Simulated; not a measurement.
# TlBr: the cost of one run

Computed with an electronic-structure code (DFT PBEsol, scalar-relativistic, plane waves, PAW, unless a step's input says otherwise).

1 further run of the same task is left out (it didn't finish).

### 1 The system as given

It takes space group Fm-3m (No. 225, cubic). The conventional cell has a = 6.684 Å, b = 6.684 Å, c = 6.684 Å, α = 90.00°, β = 90.00°, γ = 90.00°. Tl (site symmetry m-3m) is surrounded by 6 Br at 3.34 Å. Br (site symmetry m-3m) has 6 Tl at 3.34 Å as nearest neighbours.

As a file:

```
CELL_PARAMETERS angstrom
0.00000 3.34204 3.34204
3.34204 0.00000 3.34204
3.34204 3.34204 0.00000
ATOMIC_POSITIONS crystal
Tl 0.00000 0.00000 0.00000
Br 0.50000 0.50000 0.50000
```

The structure comes from the Materials Project (structure only).

### 2 A distortion that keeps the symmetry

What differs from the listed cell: strain xx, yy, zz, yz, xz, xy = -1.9, -1.9, -1.9, +0.0, +0.0, +0.0 %.

input.yaml reads:

```yaml
crystal:
  lattice:
    - [0.0, 3.2779079821, 3.2779079821]
    - [3.2779079821, 0.0, 3.2779079821]
    - [3.2779079821, 3.2779079821, 0.0]
  atoms:
    - { symbol: Tl, position: [0.0, 0.0, 0.0] }
    - { symbol: Br, position: [0.5, 0.5, 0.5] }
basis:
  ecutwfc: 420
kpoints:
  mp_grid: { grid: [8, 8, 8] }
hamiltonian:
  xc: pbesol
scf:
  occupations: { method: gaussian, width: 0.02 }
output:
  forces: true
  stress: true
  eigenvalues: true
```

Launch:

```bash
$ dft run input.yaml --threads 1 --pin off --max-ram 1331MiB --backend cpu --events-out ev --progress --plain --runs-dir out
```

Q: Estimate wall time and peak memory on 1 thread of an x86-64 CPU, shared host.

About 4 s, with a peak of 0.34 GiB.
